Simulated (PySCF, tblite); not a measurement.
# C₂H₃IO: NMR shieldings, spin-spin couplings, relativistic core levels, part 3 of 3

tblite 0.8.0 and PySCF 2.14.0. Atoms count from 0. The steps go on from the part before.

## Step 11: Spin-spin couplings: PBE/pcJ-1 I:dyall-v2z, spin-free

The job: settings as JSON, then the geometry in Å.

```
{"job": {"kind": "hj", "xc": "PBE", "basis": {"default": "pcJ-1", "I": "dyall-v2z"}, "rel": "sf", "atoms": [3]}, "charge": 0, "multiplicity": 1}
C     -0.635125    -0.223125     0.044261
C      0.740886     0.323890    -0.154207
O      1.054011     1.428226    -0.413049
I      2.294241    -1.241788     0.091109
H     -1.364187     0.591456    -0.066315
H     -0.708366    -0.681369     1.040513
H     -0.821038    -1.014258    -0.696266
```

Level: PBE/pcJ-1 I:dyall-v2z indirect spin-spin coupling, X2C without spin-orbit coupling, Gaussian nuclei, gas phase.

The log of the run:

```text
spin-free SCF
coarse grid: 30984 points
cycle   1  E = -7268.2848585773  dE =  1.053e-01  |g| = 8.670e-01  |ddm| = 2.362e+00
cycle   2  E = -7266.6787272639  dE =  1.606e+00  |g| = 2.759e+00  |ddm| = 2.765e+00
cycle   3  E = -7268.3615658007  dE = -1.683e+00  |g| = 4.468e-01  |ddm| = 2.700e+00
cycle   4  E = -7268.4009801586  dE = -3.941e-02  |g| = 2.564e-01  |ddm| = 8.665e-01
cycle   5  E = -7268.4150107945  dE = -1.403e-02  |g| = 1.033e-01  |ddm| = 3.802e-01
cycle   6  E = -7268.4176340433  dE = -2.623e-03  |g| = 3.036e-02  |ddm| = 1.465e-01
cycle   7  E = -7268.4179709814  dE = -3.369e-04  |g| = 7.590e-03  |ddm| = 5.723e-02
cycle   8  E = -7268.4179813088  dE = -1.033e-05  |g| = 2.021e-03  |ddm| = 8.807e-03
cycle   9  E = -7268.4179822594  dE = -9.505e-07  |g| = 1.622e-04  |ddm| = 2.344e-03
final grid: 63784 points
cycle  10  E = -7268.4189685218  dE = -6.768e-06  |g| = 6.120e-03  |ddm| = 6.394e-04
cycle  11  E = -7268.4189684985  dE =  2.335e-08  |g| = 3.606e-04  |ddm| = 5.273e-04
cycle  12  E = -7268.4189682285  dE =  2.700e-07  |g| = 1.200e-03  |ddm| = 1.412e-03
cycle  13  E = -7268.4189685263  dE = -2.979e-07  |g| = 5.664e-05  |ddm| = 1.031e-03
cycle  14  E = -7268.4189685270  dE = -6.112e-10  |g| = 1.474e-05  |ddm| = 7.969e-05
converged SCF energy = -7268.4189685270
two-component SCF
cycle   1  E = -7268.4189685266  dE = -7.268e+03  |FDS-SDF| = 1.474e-05
cycle   2  E = -7268.4189685265  dE =  1.282e-10  |FDS-SDF| = 3.071e-05
converged, E = -7268.4189685265

Indirect spin-spin couplings
  i        j     bonds      J/Hz   K/1e19 T2/J   anisotropy/Hz
  3 127I    0  13C    2        4.10        6.73       140.6
  3 127I    1  13C    1     -256.21     -420.96      -162.4
  3 127I    2  17O    2       66.67     -203.14       240.9
  3 127I    4   1H    3        9.11        3.77        49.9
  3 127I    5   1H    3       -5.55       -2.29        14.8
  3 127I    6   1H    3       -5.76       -2.38        14.7
```

Run time: 42 s. Hardware: 1 thread of Arm Neoverse N1, shared host; peak memory 0.74 GiB.

## Step 12: NMR shieldings: PBE/pcJ-1 I:dyall-v2z (no two-electron spin-orbit screening), spin–orbit

The job: settings as JSON, then the geometry in Å.

```
{"job": {"kind": "hnmr", "xc": "PBE", "basis": {"default": "pcJ-1", "I": "dyall-v2z"}, "rel": "so", "snso": false}, "charge": 0, "multiplicity": 1}
C     -0.635125    -0.223125     0.044261
C      0.740886     0.323890    -0.154207
O      1.054011     1.428226    -0.413049
I      2.294241    -1.241788     0.091109
H     -1.364187     0.591456    -0.066315
H     -0.708366    -0.681369     1.040513
H     -0.821038    -1.014258    -0.696266
```

Method: PBE/pcJ-1 I:dyall-v2z GIAO NMR shielding, X2C with spin-orbit coupling, one-electron part alone, Gaussian nuclei, gas phase.

The log of the run:

```text
spin-free SCF
coarse grid: 30984 points
cycle   1  E = -7268.2848585773  dE =  1.053e-01  |g| = 8.670e-01  |ddm| = 2.362e+00
cycle   2  E = -7266.6787272639  dE =  1.606e+00  |g| = 2.759e+00  |ddm| = 2.765e+00
cycle   3  E = -7268.3615658007  dE = -1.683e+00  |g| = 4.468e-01  |ddm| = 2.700e+00
cycle   4  E = -7268.4009801586  dE = -3.941e-02  |g| = 2.564e-01  |ddm| = 8.665e-01
cycle   5  E = -7268.4150107945  dE = -1.403e-02  |g| = 1.033e-01  |ddm| = 3.802e-01
cycle   6  E = -7268.4176340433  dE = -2.623e-03  |g| = 3.036e-02  |ddm| = 1.465e-01
cycle   7  E = -7268.4179709814  dE = -3.369e-04  |g| = 7.590e-03  |ddm| = 5.723e-02
cycle   8  E = -7268.4179813088  dE = -1.033e-05  |g| = 2.021e-03  |ddm| = 8.807e-03
cycle   9  E = -7268.4179822594  dE = -9.505e-07  |g| = 1.622e-04  |ddm| = 2.344e-03
final grid: 63784 points
cycle  10  E = -7268.4189685218  dE = -6.768e-06  |g| = 6.120e-03  |ddm| = 6.394e-04
cycle  11  E = -7268.4189684985  dE =  2.335e-08  |g| = 3.606e-04  |ddm| = 5.273e-04
cycle  12  E = -7268.4189682285  dE =  2.700e-07  |g| = 1.200e-03  |ddm| = 1.412e-03
cycle  13  E = -7268.4189685263  dE = -2.979e-07  |g| = 5.664e-05  |ddm| = 1.031e-03
cycle  14  E = -7268.4189685270  dE = -6.112e-10  |g| = 1.474e-05  |ddm| = 7.969e-05
converged SCF energy = -7268.4189685270
two-component SCF
cycle   1  E = -7267.4074659895  dE = -7.267e+03  |FDS-SDF| = 1.266e+02
cycle   2  E = -7269.7643093528  dE = -2.357e+00  |FDS-SDF| = 8.913e-02
cycle   3  E = -7269.7642861204  dE =  2.323e-05  |FDS-SDF| = 2.125e-02
cycle   4  E = -7269.7641539657  dE =  1.322e-04  |FDS-SDF| = 2.387e-02
cycle   5  E = -7269.7643031528  dE = -1.492e-04  |FDS-SDF| = 1.156e-02
cycle   6  E = -7269.7643285049  dE = -2.535e-05  |FDS-SDF| = 3.936e-03
cycle   7  E = -7269.7643315310  dE = -3.026e-06  |FDS-SDF| = 6.138e-04
cycle   8  E = -7269.7643315760  dE = -4.499e-08  |FDS-SDF| = 7.549e-05
cycle   9  E = -7269.7643315775  dE = -1.443e-09  |FDS-SDF| = 2.327e-05
converged, E = -7269.7643315775

Field gradients (au) and densities at the nuclei (bohr^-3)
atom        Vxx        Vyy        Vzz        centre      nuclear mean
  0 C     -0.0486    -0.0945     0.1431        126.069        126.066
  1 C      0.0027     0.3685    -0.3712        126.434        126.432
  2 O      0.2832     1.0153    -1.2985        312.006        311.996
  3 I     -3.5229    -5.6865     9.2093     246317.438     238497.396
  4 H     -0.1345    -0.1460     0.2806          0.474          0.474
  5 H     -0.1334    -0.1479     0.2813          0.470          0.470
  6 H     -0.1332    -0.1477     0.2809          0.470          0.470
without picture change
  3 I                            9.9896                    538528.730

Core orbital energies (eV)
atom   shell        mean    spread
  3 I  1s       -32914.650   0.000
  3 I  2s        -5084.862   0.000
  3 I  3s        -1025.745   0.000
  3 I  4s         -179.356   0.000
  3 I  5s          -17.326   0.000
  3 I  2p1/2     -4778.191   0.000
  3 I  2p3/2     -4469.278   0.034
  3 I  3p1/2      -897.391   0.000
  3 I  3p3/2      -839.064   0.091
  3 I  4p1/2      -134.347   0.000
  3 I  4p3/2      -122.970   0.229
  3 I  3d3/2      -612.752   0.083
  3 I  3d5/2      -598.402   0.109
  3 I  4d3/2       -50.595   0.262
  3 I  4d5/2       -48.483   0.350

Shielding tensors (ppm)
atom      isotropic    diamagn.    paramagn.     s11        s22        s33       span
  0 C       130.27      251.14     -120.88      97.41     101.41     191.97      94.56
  1 C        18.24      248.71     -230.47     -92.69      40.38     107.03     199.72
  2 O      -330.13      397.74     -727.87    -748.90    -358.22     116.73     865.64
  3 I      4017.35     5087.33    -1069.97    2814.91    3149.54    6087.61    3272.70
  4 H        28.52       29.27       -0.75      24.02      26.10      35.45      11.44
  5 H        28.64       28.77       -0.13      25.13      28.57      32.23       7.10
  6 H        28.68       28.71       -0.03      25.34      28.47      32.25       6.91
```

It took 66 s on 1 thread of Arm Neoverse N1, shared host; peak memory 0.94 GiB.

From this job:

| quantity | value |
| --- | --- |
| energy from spin-orbit coupling | -1.3454 Eh |

## Step 13: NMR shieldings: GIAO PBE/pcJ-1 I:def2-TZVP (core potentials), core potentials from Rb on, else non-relativistic

The job: settings as JSON, then the geometry in Å.

```
{"job": {"kind": "hnmr", "xc": "PBE", "basis": {"default": "pcJ-1", "I": "def2-TZVP"}, "rel": "ecp", "pop": false}, "charge": 0, "multiplicity": 1}
C     -0.635125    -0.223125     0.044261
C      0.740886     0.323890    -0.154207
O      1.054011     1.428226    -0.413049
I      2.294241    -1.241788     0.091109
H     -1.364187     0.591456    -0.066315
H     -0.708366    -0.681369     1.040513
H     -0.821038    -1.014258    -0.696266
```

With the program's defaults for keys left out, this is: GIAO PBE/pcJ-1 I:def2-TZVP NMR shielding, scalar-relativistic core potentials on the heavy atoms, no spin-orbit coupling, gas phase.

The log of the run:

```text
coarse grid: 30984 points
cycle   1  E = -448.2465978021  dE = -3.916e+01  |g| = 3.852e+00  |ddm| = 1.898e+01
cycle   2  E = -439.5080687635  dE =  8.739e+00  |g| = 5.810e+00  |ddm| = 1.825e+01
cycle   3  E = -449.2407790780  dE = -9.733e+00  |g| = 2.228e+00  |ddm| = 1.657e+01
cycle   4  E = -450.3402308061  dE = -1.099e+00  |g| = 1.435e+00  |ddm| = 3.173e+00
cycle   5  E = -450.6151384758  dE = -2.749e-01  |g| = 8.690e-01  |ddm| = 1.382e+00
cycle   6  E = -450.7272098521  dE = -1.121e-01  |g| = 4.771e-01  |ddm| = 9.400e-01
cycle   7  E = -450.7709427126  dE = -4.373e-02  |g| = 1.257e-01  |ddm| = 3.767e-01
cycle   8  E = -450.7738158755  dE = -2.873e-03  |g| = 3.663e-02  |ddm| = 1.175e-01
cycle   9  E = -450.7740725765  dE = -2.567e-04  |g| = 1.034e-02  |ddm| = 3.902e-02
cycle  10  E = -450.7741067588  dE = -3.418e-05  |g| = 2.507e-03  |ddm| = 1.359e-02
cycle  11  E = -450.7741080502  dE = -1.291e-06  |g| = 7.178e-04  |ddm| = 3.075e-03
final grid: 63784 points
cycle  12  E = -450.7741302425  dE =  3.680e-07  |g| = 1.576e-03  |ddm| = 1.930e-03
cycle  13  E = -450.7741259171  dE =  4.325e-06  |g| = 4.965e-03  |ddm| = 4.619e-03
cycle  14  E = -450.7741307053  dE = -4.788e-06  |g| = 4.165e-04  |ddm| = 3.555e-03
cycle  15  E = -450.7741307396  dE = -3.432e-08  |g| = 9.328e-05  |ddm| = 4.375e-04
cycle  16  E = -450.7741307417  dE = -2.130e-09  |g| = 1.646e-05  |ddm| = 1.042e-04
cycle  17  E = -450.7741307418  dE = -7.185e-11  |g| = 3.061e-06  |ddm| = 1.856e-05
converged SCF energy = -450.7741307418

GIAO shielding tensors (ppm)
atom      isotropic    diamagn.    paramagn.     s11        s22        s33       span
  0 C      134.397     251.977    -117.580    100.711    110.215    192.264     91.552
  1 C      -22.850     247.487    -270.337   -100.037      1.093     30.394    130.431
  2 O     -334.063     400.720    -734.783   -735.675   -374.683    108.169    843.844
  3 I          nan         nan         nan        nan        nan        nan        nan
  4 H       29.091      29.237      -0.147     25.531     26.005     35.735     10.204
  5 H       28.240      28.673      -0.432     24.871     28.292     31.558      6.687
  6 H       28.224      28.610      -0.386     24.961     28.171     31.538      6.577
```

It took 23 s on 1 thread of Arm Neoverse N1, shared host; peak memory 0.81 GiB.

An atom whose core is replaced by a potential has no meaningful shielding, so its row holds no numbers.

## Step 14: Shieldings side by side

| run | I3 | C1 | O2 | C0 | H4 | H6 | H5 | time |
| --- | --- | --- | --- | --- | --- | --- | --- | --- |
| step 5, PBE/pcJ-1 I:dyall-v2z, spin–orbit | 4005.6 | 17.1 | -330.2 | 130.6 | 28.6 | 28.7 | 28.6 | 95 s |
| step 8, PBE/pcJ-1 I:dyall-v2z, non-relativistic | 2829.2 | -20.6 | -337.9 | 133.8 | 29.1 | 28.3 | 28.3 | 21 s |
| step 10, PBE/pcJ-1 I:dyall-v2z, spin-free | 2638.0 | -22.2 | -333.5 | 134.7 | 29.1 | 28.3 | 28.3 | 26 s |
| step 12, PBE/pcJ-1 I:dyall-v2z (no two-electron spin-orbit screening), spin–orbit (one-electron part alone) | 4017.4 | 18.2 | -330.1 | 130.3 | 28.5 | 28.7 | 28.6 | 66 s |
| step 13, GIAO PBE/pcJ-1 I:def2-TZVP (core potentials), core potentials from Rb on, else non-relativistic | – | -22.9 | -334.1 | 134.4 | 29.1 | 28.2 | 28.2 | 23 s |

## Step 15: Outcome

What follows sums up all 3 parts.

```
                                                                                                                                     quantity                                         value
                                                                                                    strongest single infrared mode (GFN2-xTB)                         1872 cm⁻¹, 628 km/mol
                                                                                                                 zero-point energy (GFN2-xTB)                                 28.6 kcal/mol
                                                                                                                                  point group                                            Cs
                                                                                                         rotational constants (main isotopes)                         10.18, 2.19, 1.82 GHz
                                                                  energy from spin-orbit coupling (step 5, PBE/pcJ-1 I:dyall-v2z, spin–orbit)                                    -1.2375 Eh
                                                                                       shieldings (step 5, PBE/pcJ-1 I:dyall-v2z, spin–orbit)   C0 130.6, C1 17.1, O2 -330.2, I3 4005.6 ppm
                                                                  energy from spin-orbit coupling (step 6, PBE/pcJ-1 I:dyall-v2z, spin–orbit)                                    -1.2375 Eh
                                                                         largest reduced coupling (step 6, PBE/pcJ-1 I:dyall-v2z, spin–orbit)      I3–C1: J = -203.6 Hz, K = -335·10¹⁹ T²/J
                                                                          I3 3d5/2 binding energy (step 7, PBE/pcJ-1 I:dyall-v2z, spin–orbit)                      622.1 eV, 3d3/2 633.8 eV
                                                                          I3 4d5/2 binding energy (step 7, PBE/pcJ-1 I:dyall-v2z, spin–orbit)                        55.8 eV, 4d3/2 57.5 eV
                                                                  energy from spin-orbit coupling (step 7, PBE/pcJ-1 I:dyall-v2z, spin–orbit)                                    -1.2375 Eh
                                                                                 shieldings (step 8, PBE/pcJ-1 I:dyall-v2z, non-relativistic)  C0 133.8, C1 -20.6, O2 -337.9, I3 2829.2 ppm
                                                                   largest reduced coupling (step 9, PBE/pcJ-1 I:dyall-v2z, non-relativistic)      I3–C1: J = -205.7 Hz, K = -338·10¹⁹ T²/J
                                                                                       shieldings (step 10, PBE/pcJ-1 I:dyall-v2z, spin-free)  C0 134.7, C1 -22.2, O2 -333.5, I3 2638.0 ppm
                                                                         largest reduced coupling (step 11, PBE/pcJ-1 I:dyall-v2z, spin-free)      I3–C1: J = -256.2 Hz, K = -421·10¹⁹ T²/J
energy from spin-orbit coupling (step 12, PBE/pcJ-1 I:dyall-v2z (no two-electron spin-orbit screening), spin–orbit (one-electron part alone))                                    -1.3454 Eh
                     shieldings (step 12, PBE/pcJ-1 I:dyall-v2z (no two-electron spin-orbit screening), spin–orbit (one-electron part alone))   C0 130.3, C1 18.2, O2 -330.1, I3 4017.4 ppm
                        shieldings (step 13, GIAO PBE/pcJ-1 I:def2-TZVP (core potentials), core potentials from Rb on, else non-relativistic)             C0 134.4, C1 -22.9, O2 -334.1 ppm
```

In words: No mode is imaginary among the 15: a minimum at this level. The strongest single mode, at 1872 cm⁻¹, moves mainly C1 and O2. Unscaled tight-binding wavenumbers are off by several per cent, some by more. Its intensities can rank the bands wrongly. Relaxing lowered the energy by 0.053 eV in 4 steps; the close pair that moved most is C0–C1, from 1.465 to 1.494 Å (PBE0/def2-SVP). No frequency check was run at this level, so the end point may be a saddle. In step 5, I3 has the widest tensor, 3305 ppm. Couplings to heavy atoms from non-relativistic runs lack large relativistic terms. The steps not marked spin–orbit leave spin-orbit coupling out. I3 moves most between the runs, by 1379 ppm; the labels say what changes from run to run.
